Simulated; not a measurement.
# Cs2P3: a trial structure relaxed, part 2 of 2

Where does Cs2P3 go from the start given, Ni3S2 type (R32, No. 155)?

DFT PBE, scalar-relativistic, plane waves, PAW. Earlier steps stand in the parts before.

### 4 Relaxing cell and atoms (candidate A)

Contents of input.yaml:

```yaml
crystal:
  lattice:
    - [3.8887888923, 2.2451933138, 4.3374933728]
    - [-3.8887888923, 2.2451933138, 4.3374933728]
    - [0.0, -4.4903866275, 4.3374933728]
  atoms:
    - { symbol: Cs, position: [0.2427592789, 0.2427592789, 0.2427592789] }
    - { symbol: Cs, position: [0.7572407211, 0.7572407211, 0.7572407211] }
    - { symbol: P, position: [0.5, 0.3371621241, 0.6628378759] }
    - { symbol: P, position: [0.6628378759, 0.5, 0.3371621241] }
    - { symbol: P, position: [0.3371621241, 0.6628378759, 0.5] }
basis:
  ecutwfc: 420
kpoints:
  mp_grid: { grid: [6, 6, 6] }
hamiltonian:
  xc: pbe
scf:
  occupations: { method: gaussian, width: 0.1 }
output:
  forces: true
  stress: true
  eigenvalues: true
relax:
  adjacent_minimum: "off"
  f_tol: 0.01
  max_steps: 80
  cell: { stress_tol: 0.05 }
```

Command:

```bash
$ dft run input.yaml --threads 1 --pin off --max-ram 2560MiB --backend cpu --events-out ev --progress --plain --runs-dir out
```

The program printed:

```text
Warning: RAYON_NUM_THREADS=1 ignored (pool sized by the plan → 1); use --threads N
Engine: dft, aarch64-unknown-linux-gnu
Pseudopotentials: kind: paw
Pseudopotential: Cs, paw, valence charge 9, recommended cutoff 420 eV (normal), Cs.paw
Pseudopotential: P, paw, valence charge 5, recommended cutoff 420 eV (normal), P.paw
Functional definition: PBE
  parameter kappa = 0.804
  parameter beta = 0.06672455060314922
  exchange = pbe_x(kappa = kappa, mu = beta*pi^2/3)
  correlation = pbe_c(beta = beta)
Crystal: 5 atoms, lattice volume = 227.226 Å³
Basis set: ecut = 420 eV, 4473 PW (Γ), exchange–correlation on 90×90×90 points (8 copies of the dense FFT grid, shifted against one another)
Bands: 22, of which v1, the nominal top of the filled ones, is band 17 counted from 1 (16 counted from 0)
Symmetry: 6 space group operations
Space group: R32 (ITA 155), of the structure as read, at distance tolerance 6.1e-5 Å
k-points: 32 of 216 (time reversal used)
Non-local potential: Cs, projectors of the file, l = 0: 3, l = 1: 2, l = 2: 2, l = 3: 2
Non-local potential: P, projectors of the file, l = 0: 2, l = 1: 2, l = 2: 2
PAW form: soft (Blöchl's): semilocal exchange-correlation on the pseudo side does not see the compensation charge
PAW one-centre angular grid: Cs, 194 points (default); XC on 64 Gauss nodes
PAW one-centre angular grid: P, 110 points (default); XC on 64 Gauss nodes
Initial density: superposition of atomic densities (neutral atoms: chi_scale 0, normalization atom), corrected by the library's trained network
Initial wavefunctions: pseudopotential atomic-orbital guess
Functional: x = pbe(κ = 0.804, μ = 0.2195149727645171), c = pbe(β = 0.06672455060314922)
SCF iter   1: F=—  HF=-13609.919904 eV  |F-HF|=—  |Δ(HF+E_count)|=         —  Δρ=3.62e-3  dr2=4.27e-2  ethr=1.77e-3  ⟨swp⟩=9.7  Hψ=4603  notcnv=0
preconditioner: auto → LDOS  [metal: Δε(μ)=0.020 eV  Ē_g=9.134 eV  σ=0.100 eV  W_gap=0.11  n_scr=26 (ndim 8)  ℏωp=13.3 eV  f_vac=0.153  D(μ)=6.59/eV (n_scr^D=50)  β→1.0]
SCF iter   2: F=—  HF=-13609.911037 eV  |F-HF|=—  |Δ(HF+E_count)|=   8.87e-3  Δρ=1.45e-3  dr2=9.96e-3  ethr=1.29e-4  ⟨swp⟩=2.2  Hψ=1568  notcnv=0  defer=32
SCF iter   3: F=—  HF=-13609.909204 eV  |F-HF|=—  |Δ(HF+E_count)|=   1.83e-3  Δρ=7.36e-4  dr2=1.94e-3  ethr=3.02e-5  ⟨swp⟩=2.1  Hψ=1140  notcnv=0  defer=32
SCF iter   4: F=—  HF=-13609.909024 eV  |F-HF|=—  |Δ(HF+E_count)|=   1.79e-4  Δρ=3.71e-4  dr2=6.04e-4  ethr=5.88e-6  ⟨swp⟩=2.4  Hψ=1303  notcnv=0  defer=32
SCF iter   5: F=—  HF=-13609.908943 eV  |F-HF|=—  |Δ(HF+E_count)|=   8.16e-5  Δρ=1.36e-4  dr2=6.55e-5  ethr=1.83e-6  ⟨swp⟩=2.6  Hψ=1226  notcnv=0  defer=32
SCF iter   6: F=—  HF=-13609.908886 eV  |F-HF|=—  |Δ(HF+E_count)|=   5.62e-5  Δρ=3.03e-5  dr2=4.05e-6  ethr=1.98e-7  ⟨swp⟩=2.3  Hψ=1172  notcnv=0  defer=32
SCF iter   7: F=—  HF=-13609.908888 eV  |F-HF|=—  |Δ(HF+E_count)|=   1.25e-6  Δρ=7.53e-6  dr2=1.49e-7  ethr=1.23e-8  ⟨swp⟩=2.7  Hψ=1268  notcnv=0  defer=32
SCF iter   8: F=-13609.908888 eV  HF=-13609.908888 eV  |F-HF|=4.43e-9  |Δ(HF+E_count)|=   1.66e-7  Δρ=1.56e-6  dr2=1.02e-8  ethr=3.03e-10  ⟨swp⟩=13.5  Hψ=3953  notcnv=0
SCF 1 converged in 8 iterations: F = -13609.908888 eV  dr2 = 1.02e-8
relax step   1: F+E_penalty+E_count = -13609.90888776 eV  Δ(F+E_penalty+E_count) = +0.000e0 eV  max|allowed force component| = 3.123e-2 eV/Å  Δτ_max = 0.0000 Å  P = -0.005 GPa  Ω = 227.226 Å³  (8 SCF iters, dr2 threshold 1.00e-7 eV, accepted)
Crystal: 5 atoms, lattice volume = 226.831 Å³
Basis set: ecut = 420 eV, 4455 PW (Γ), exchange–correlation on 90×90×90 points (8 copies of the dense FFT grid, shifted against one another)
Initial density: handed on by an earlier stage of this run
Initial wavefunctions: those handed on with the density
iter 1 solved again at ethr=7.37e-7 eV; its pass at ethr=3.10e-3 eV (dr2=2.43e-4 eV) is discarded
SCF iter   1: F=—  HF=-13609.909673 eV  |F-HF|=—  |Δ(HF+E_count)|=         —  Δρ=2.37e-4  dr2=2.86e-4  ethr=7.37e-7  ⟨swp⟩=3.1  Hψ=4719  notcnv=0
preconditioner: auto → LDOS  [metal: Δε(μ)=0.019 eV  Ē_g=9.120 eV  σ=0.100 eV  W_gap=0.11  n_scr=26 (ndim 8)  ℏωp=13.3 eV  f_vac=0.152  D(μ)=6.56/eV (n_scr^D=50)  β→1.0]
SCF iter   2: F=—  HF=-13609.909635 eV  |F-HF|=—  |Δ(HF+E_count)|=   3.77e-5  Δρ=1.54e-4  dr2=1.08e-4  ethr=7.37e-7  ⟨swp⟩=2.2  Hψ=1185  notcnv=0
SCF iter   3: F=—  HF=-13609.909605 eV  |F-HF|=—  |Δ(HF+E_count)|=   3.00e-5  Δρ=3.17e-5  dr2=8.11e-6  ethr=3.29e-7  ⟨swp⟩=2.4  Hψ=1258  notcnv=0
SCF iter   4: F=—  HF=-13609.909560 eV  |F-HF|=—  |Δ(HF+E_count)|=   4.52e-5  Δρ=1.30e-5  dr2=6.70e-7  ethr=2.46e-8  ⟨swp⟩=2.6  Hψ=1235  notcnv=0
SCF iter   5: F=—  HF=-13609.909560 eV  |F-HF|=—  |Δ(HF+E_count)|=   8.38e-8  Δρ=5.80e-6  dr2=2.18e-7  ethr=2.03e-9  ⟨swp⟩=2.2  Hψ=1151  notcnv=0
SCF iter   6: F=-13609.909560 eV  HF=-13609.909560 eV  |F-HF|=7.91e-10  |Δ(HF+E_count)|=   1.76e-8  Δρ=1.46e-6  dr2=9.19e-9  ethr=1.85e-10  ⟨swp⟩=5.8  Hψ=3802  notcnv=0
SCF 2 converged in 6 iterations: F = -13609.909560 eV  dr2 = 9.19e-9
relax step   2: F+E_penalty+E_count = -13609.90956007 eV  Δ(F+E_penalty+E_count) = -6.723e-4 eV  max|allowed force component| = 1.661e-2 eV/Å  Δτ_max = 0.0142 Å  P = -0.019 GPa  Ω = 226.831 Å³  energy of the carried Pulay correction = +1.201e-5 eV  (6 SCF iters, dr2 threshold 6.10e-8 eV, accepted)
Crystal: 5 atoms, lattice volume = 225.044 Å³
Basis set: ecut = 420 eV, 4407 PW (Γ), exchange–correlation on 90×90×90 points (8 copies of the dense FFT grid, shifted against one another)
iter 1 solved again at ethr=7.74e-6 eV; its pass at ethr=3.10e-3 eV (dr2=2.55e-3 eV) is discarded
SCF iter   1: F=—  HF=-13609.911324 eV  |F-HF|=—  |Δ(HF+E_count)|=         —  Δρ=7.37e-4  dr2=2.59e-3  ethr=7.74e-6  ⟨swp⟩=2.5  Hψ=5110  notcnv=0
preconditioner: auto → LDOS  [metal: Δε(μ)=0.016 eV  Ē_g=9.116 eV  σ=0.100 eV  W_gap=0.09  n_scr=26 (ndim 8)  ℏωp=13.3 eV  f_vac=0.146  D(μ)=6.26/eV (n_scr^D=50)  β→1.0]
SCF iter   2: F=—  HF=-13609.911059 eV  |F-HF|=—  |Δ(HF+E_count)|=   2.66e-4  Δρ=4.54e-4  dr2=9.51e-4  ethr=7.74e-6  ⟨swp⟩=2.0  Hψ=1142  notcnv=0
SCF iter   3: F=—  HF=-13609.910774 eV  |F-HF|=—  |Δ(HF+E_count)|=   2.84e-4  Δρ=8.97e-5  dr2=5.86e-5  ethr=2.88e-6  ⟨swp⟩=2.0  Hψ=1160  notcnv=0
SCF iter   4: F=—  HF=-13609.910768 eV  |F-HF|=—  |Δ(HF+E_count)|=   6.52e-6  Δρ=3.67e-5  dr2=4.72e-6  ethr=1.78e-7  ⟨swp⟩=2.2  Hψ=1265  notcnv=0
SCF iter   5: F=—  HF=-13609.910724 eV  |F-HF|=—  |Δ(HF+E_count)|=   4.37e-5  Δρ=1.69e-5  dr2=1.87e-6  ethr=1.43e-8  ⟨swp⟩=2.3  Hψ=1225  notcnv=0
SCF iter   6: F=—  HF=-13609.910724 eV  |F-HF|=—  |Δ(HF+E_count)|=   1.98e-7  Δρ=3.75e-6  dr2=4.99e-8  ethr=5.67e-9  ⟨swp⟩=2.6  Hψ=1144  notcnv=0
SCF iter   7: F=-13609.910724 eV  HF=-13609.910724 eV  |F-HF|=2.81e-9  |Δ(HF+E_count)|=   2.89e-8  Δρ=8.94e-7  dr2=2.54e-9  ethr=5.22e-11  ⟨swp⟩=9.4  Hψ=3751  notcnv=0
SCF 3 converged in 7 iterations: F = -13609.910724 eV  dr2 = 2.54e-9
relax step   3: F+E_penalty+E_count = -13609.91072413 eV  Δ(F+E_penalty+E_count) = -1.164e-3 eV  max|allowed force component| = 1.213e-2 eV/Å  Δτ_max = 0.0424 Å  P = -0.035 GPa  Ω = 225.044 Å³  energy of the carried Pulay correction = +6.657e-5 eV  (7 SCF iters, dr2 threshold 1.72e-8 eV, accepted)
[... 10 lines left out ...]
relax step   4: F+E_penalty+E_count = -13609.90948653 eV  Δ(F+E_penalty+E_count) = +1.238e-3 eV  max|allowed force component| = 1.875e-1 eV/Å  Δτ_max = 0.0087 Å  P = -0.199 GPa  Ω = 224.868 Å³  energy of the carried Pulay correction = +7.196e-5 eV  (6 SCF iters, dr2 threshold 3.36e-8 eV, rejected (line search))
[... 13 lines left out ...]
relax step   5: F+E_penalty+E_count = -13609.91098088 eV  Δ(F+E_penalty+E_count) = -2.567e-4 eV  max|allowed force component| = 5.228e-3 eV/Å  Δτ_max = 0.0014 Å  P = -0.027 GPa  Ω = 224.678 Å³  energy of the carried Pulay correction = +7.781e-5 eV  (8 SCF iters, accepted)
[... 12 lines left out ...]
relax step   6: F+E_penalty+E_count = -13609.91161220 eV  Δ(F+E_penalty+E_count) = -6.313e-4 eV  max|allowed force component| = 2.934e-3 eV/Å  Δτ_max = 0.0243 Å  P = -0.034 GPa  Ω = 223.792 Å³  energy of the carried Pulay correction = +1.051e-4 eV  (7 SCF iters, dr2 threshold 1.52e-8 eV, accepted)
[... 12 lines left out ...]
relax step   7: F+E_penalty+E_count = -13609.91219146 eV  Δ(F+E_penalty+E_count) = -5.793e-4 eV  max|allowed force component| = 3.683e-3 eV/Å  Δτ_max = 0.0445 Å  P = -0.012 GPa  Ω = 221.047 Å³  energy of the carried Pulay correction = +1.902e-4 eV  (7 SCF iters, dr2 threshold 7.15e-9 eV, accepted)
Initial wavefunctions: pseudopotential atomic-orbital guess (no wavefunctions were taken with the density)
iter 1 solved again at ethr=2.39e-7 eV; its pass at ethr=3.10e-3 eV (dr2=7.89e-5 eV) is discarded
SCF iter   1: F=—  HF=-13609.912142 eV  |F-HF|=—  |Δ(HF+E_count)|=         —  Δρ=1.05e-5  dr2=2.87e-8  ethr=2.39e-7  ⟨swp⟩=5.0  Hψ=7243  notcnv=0
eigensolver tolerance schedule: the retry pair's looser diagonalisation over-reported the residual by 2751.40 of it (diagonalisation noise at 0.27 of the residual, at the tolerance the schedule requests for it); recorded, not acted on — ethr = c·dr2/N_el stays at c = 1.0e-1
preconditioner: auto → LDOS  [metal: Δε(μ)=0.022 eV  Ē_g=9.128 eV  σ=0.100 eV  W_gap=0.12  n_scr=26 (ndim 8)  ℏωp=13.4 eV  f_vac=0.136  D(μ)=5.73/eV (n_scr^D=32)  β→1.0]
SCF iter   2: F=—  HF=-13609.912105 eV  |F-HF|=—  |Δ(HF+E_count)|=   3.71e-5  Δρ=1.65e-6  dr2=8.92e-9  ethr=8.69e-11  ⟨swp⟩=4.1  Hψ=1634  notcnv=0
SCF iter   3: F=—  HF=-13609.912105 eV  |F-HF|=—  |Δ(HF+E_count)|=   1.23e-9  Δρ=8.11e-7  dr2=3.99e-9  ethr=2.70e-11  ⟨swp⟩=2.1  Hψ=1187  notcnv=0
SCF iter   4: F=—  HF=-13609.912105 eV  |F-HF|=—  |Δ(HF+E_count)|=  6.31e-10  Δρ=3.31e-7  dr2=5.51e-10  ethr=1.21e-11  ⟨swp⟩=2.0  Hψ=896  notcnv=0
SCF iter   5: F=—  HF=-13609.912105 eV  |F-HF|=—  |Δ(HF+E_count)|=  5.46e-12  Δρ=1.46e-7  dr2=1.23e-10  ethr=1.67e-12  ⟨swp⟩=2.6  Hψ=1180  notcnv=0
SCF iter   6: F=-13609.912105 eV  HF=-13609.912105 eV  |F-HF|=5.46e-12  |Δ(HF+E_count)|=  2.00e-11  Δρ=3.34e-8  dr2=6.21e-12  ethr=1.00e-12  ⟨swp⟩=8.5  Hψ=3190  notcnv=0
SCF 8 converged in 6 iterations: F = -13609.912105 eV  dr2 = 6.21e-12
relax step   8: F+E_penalty+E_count = -13609.91210495 eV  Δ(F+E_penalty+E_count) = +8.651e-5 eV  max|allowed force component| = 3.686e-3 eV/Å  Δτ_max = 0.0000 Å  P = -0.013 GPa  Ω = 221.047 Å³  stress off target by 2.18e-2 GPa  SCF on the basis re-selected at this cell (its energy is not comparable with the rows above)  (6 SCF iters)
basis re-selected at this cell: Δ(F+E_penalty+E_count) = +8.651e-5 eV, ΔP = -0.001 GPa vs the last step (what re-selecting the basis moved, of the pressure what is left beyond the Pulay correction that the steps carried, after the strain that the cell walked since its last selection, with what the two solves' SCF thresholds leave and, on support functions, any second-order correction that the steps lacked; it is no measure of the basis error at this ecutwfc). This SCF's stress stands 2.18e-2 GPa from its target on what of the cell is left free (relax.cell.stress_tol is 5.00e-2 GPa) and its largest allowed force component is 3.69e-3 eV/Å (relax.f_tol is 1.00e-2 eV/Å): within both
SCF converged after 6 iterations
Free energy (F): -13609.912105 eV
Harris-Foulkes:  -13609.912105 eV  (|F-HF|=5.46e-12)
Internal energy: -13609.883437 eV  (E = F + TS)
E sigma→0 (E₀):  -13609.897771 eV
Entropy (-TS):   -0.028668 eV (-5.734 meV/atom)
Fermi energy:    3.761738 eV
--- Per-component energies (eV) ---
  E_band       = -161.944805
  E_kinetic    = 493.808994
  E_local      = -1052.103088  (includes V_loc(G=0)·N_el)
  E_nonlocal   = 161.837264
  E_hartree    = 365.943911
  E_xc         = -531.943146
  E_vxc        = -433.499374  (∫ρ·V_xc dr)
  E_paw        = -11841.301461  (= ΣΔE_a)
  E_vpaw       = -63.876477  (= ΣTr[D̂ρ^β])
  E_aug_tail   = 0.000007  (compensation charges beyond the density's cutoff)
  E_ewald      = -1206.125917
  E_smearing   = -0.028668  (= −TS)
  E_closure    = 0.000000  (closes the sum)
  Σ components = -13609.912105   (vs F -13609.912105, Δ=0.00e0)
--- Forces (eV/Å), atoms counted from 1 ---
  atom   1  Cs     0.00000000    -0.00000000    -0.00368599
  atom   2  Cs     0.00000000     0.00000000     0.00368599
  atom   3  P     -0.00044459     0.00077005    -0.00000000
  atom   4  P     -0.00044459    -0.00077005     0.00000000
  atom   5  P      0.00088918     0.00000000     0.00000000
  max |Σ_I F_I| component: 2.19e-17 eV/Å
--- Stress (GPa, compression-positive) ---
       -0.021850      -0.000000      -0.000000
       -0.000000      -0.021850       0.000000
       -0.000000       0.000000       0.005625
  P = ⅓ Tr σ = -0.0127 GPa (-0.127 kbar)
--- Band table (eV; the first three rows and the last of 32) ---
  k-point 0: bands = ["-18.5346", "-18.5058", "-9.9271", "-5.5972", "-5.5972", "-5.4060", "-5.3587", "-5.3587", "-5.3479", "-4.4932", "-4.4932", "-0.3600", "0.4534", "1.1862", "1.1862", "3.3248", "3.3248", "5.9139", "5.9851", "5.9851", "6.0223", "7.5501"]
  k-point 1: bands = ["-18.5325", "-18.5075", "-9.9314", "-5.6442", "-5.5744", "-5.4281", "-5.3703", "-5.3568", "-5.3136", "-4.5043", "-4.4588", "-0.2848", "0.4512", "1.1351", "1.1606", "3.2546", "3.4569", "5.4551", "5.9695", "6.1508", "6.6969", "7.2498"]
  k-point 2: bands = ["-18.5269", "-18.5122", "-9.9402", "-5.6607", "-5.5645", "-5.4617", "-5.3990", "-5.3774", "-5.2860", "-4.4890", "-4.4051", "-0.1224", "0.4340", "1.0513", "1.0867", "3.2004", "3.6552", "5.2269", "6.0084", "6.4708", "6.9852", "7.1523"]
  k-point 31: bands = ["-18.5227", "-18.5126", "-9.9504", "-5.7728", "-5.7728", "-5.5137", "-5.4678", "-5.4678", "-5.2542", "-4.1727", "-4.1727", "-0.0393", "0.3760", "1.1629", "1.1629", "3.8133", "3.8133", "5.6766", "6.0321", "6.3708", "6.3708", "7.2531"]
--- Relaxed structure (7 steps of the walk, 6 accepted, 1 SCFs on fresh bases) ---
  F+E_penalty+E_count = -13609.91210495 eV   max|allowed force component| = 3.686e-3 eV/Å   (the final SCF, on the basis selected at the relaxed cell)
  cell:  # Å, volume = 221.0474 Å³
    - [3.909728217280668, 2.257282638721309, 4.174472269242731]
    - [-3.909728217280668, 2.257282638721309, 4.174472269242731]
    - [1.7895795847513465e-18, -4.514565277394498, 4.174472269268751]
  atoms:
    - { symbol: Cs, position: [0.23301415032847766, 0.23301415032847766, 0.23301415032847766] }
    - { symbol: Cs, position: [0.7669858496715223, 0.7669858496715223, 0.7669858496715224] }
    - { symbol: P, position: [0.5, 0.33807089413508157, 0.6619291058649186] }
    - { symbol: P, position: [0.6619291058649184, 0.5, 0.3380708941350816] }
    - { symbol: P, position: [0.33807089413508146, 0.6619291058649183, 0.49999999999999994] }
```

Run time: 2.5 min. Hardware: 1 thread of Arm Neoverse V1, shared host; peak memory 0.48 GiB.

The steps of the relaxation:

```
step  E - E(step 1) (eV/cell)  largest force component (eV/Å)  pressure (GPa)  volume (Å³)
   1                   0.0000                          0.0312            0.00       227.23
   2                  -0.0007                          0.0166           -0.02       226.83
   3                  -0.0018                          0.0121           -0.04       225.04
   4                  -0.0006                          0.1875           -0.20       224.87
   5                  -0.0021                          0.0052           -0.03       224.68
   6                  -0.0027                          0.0029           -0.03       223.79
   7                  -0.0033                          0.0037           -0.01       221.05
   8                  -0.0032                          0.0037           -0.01       221.05
```

Step 1 is the start. Step 8 repeats the geometry before it on a plane-wave basis chosen anew for that cell, so its energy need not be comparable with the rows above. Step 4 was tried and not accepted.

Lengths and angles in the start's conventional setting:

|  | before | after | change |
| --- | --- | --- | --- |
| a (Å) | 7.778 | 7.819 | +0.5 % |
| b (Å) | 7.778 | 7.819 | +0.5 % |
| c (Å) | 13.012 | 12.523 | -3.8 % |
| volume (Å³/atom) | 45.45 | 44.21 | -2.7 % |
| shortest distance (Å) | 2.194 | 2.193 | 0.0 % |
| space group (0.01 Å) | R32 | R32 | same |

Forces and stress were held to the start's 6 operations: a distortion of lower symmetry was not tested.

### 5 Results

This closing draws on all 2 parts.

Formation energies count from the elements, computed with the same settings in runs not shown here.

Rows marked E are candidates relaxed earlier by the same steps.

| candidate | start | space group at the end | atoms | volume (Å³/atom) | energy above the lowest (meV/atom) | gap on the mesh (eV) | formation energy (eV/atom) |
| --- | --- | --- | --- | --- | --- | --- | --- |
| A | Ni3S2 type (R32, No. 155) | R32 | 5 | 44.21 | 0.0 | 0.00 | -0.270 |
| E1 | tetradymite type (R-3m, No. 166) | R-3m | 5 | 33.23 | 435.4 | 0.00 | +0.166 |

What this shows: The lowest is A, in R32; E1 follows 435 meV/atom higher. The ranking holds among these candidates alone. With -0.27 eV/atom the lowest lies under the elements, which doesn't yet make it stable against other compounds of them.
